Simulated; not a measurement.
# LaTe (rocksalt): a single-point run

The task is a single-point run on LaTe (rocksalt). The structure is shown as the input types it.

Computed with an electronic-structure code (DFT PBE, scalar-relativistic, plane waves, PAW, unless a step's input says otherwise).

### Step 1. Starting point

Symmetry: Fm-3m, No. 225, cubic system. The conventional cell has a = 6.487 Å, b = 6.487 Å, c = 6.487 Å, α = 90.00°, β = 90.00°, γ = 90.00°. La (site symmetry m-3m) has 6 Te at 3.24 Å as nearest neighbours. Te (site symmetry m-3m) is surrounded by 6 La at 3.24 Å.

As a file:

```xyz
2
Lattice="0.0000 3.2437 3.2437 3.2437 0.0000 3.2437 3.2437 3.2437 0.0000" Properties=species:S:1:pos:R:3 pbc="T T T"
La    3.2437    3.2437    3.2437
Te    0.0000    0.0000    0.0000
```

### Step 2. Running it

input.yaml

```yaml
crystal:
  lattice:
    - [0.0, 3.243651171, 3.243651171]
    - [3.243651171, 0.0, 3.243651171]
    - [3.243651171, 3.243651171, 0.0]
  atoms:
    - { symbol: La, position: [0.5, 0.5, 0.5], spin: 2.0 }
    - { symbol: Te, position: [0.0, 0.0, 0.0] }
basis:
  ecutwfc: 420
  ecutrho_ratio: 4
kpoints:
  mp_grid: { grid: [10, 10, 10] }
hamiltonian:
  xc: pbe
scf:
  occupations: { method: gaussian, width: 0.05 }
  max_iter: 80
output:
  forces: true
  stress: true
```

On the command line:

```bash
dft run input.yaml --threads 2 --pin off --max-ram 3072MiB --backend cpu --events-out ev --progress --plain --runs-dir out
```

What happens when this is run?

The program refused the input before any cycle. The line that matters: «inconsistent input (magnetization.spin_polarized): false but per-atom `spin:`, `per_species`, `initial_magnetization`, `magnetic_field`, or `spin_locking` is set»

Starting moments are given, but spin polarisation is off.

Fix: make the spin settings agree.

A run of the calculation behind this (2 atoms in its input) lasted 0.04 s of wall time on 2 threads of Arm Neoverse N1. The host was shared, so the time is rough. The program was a development build.
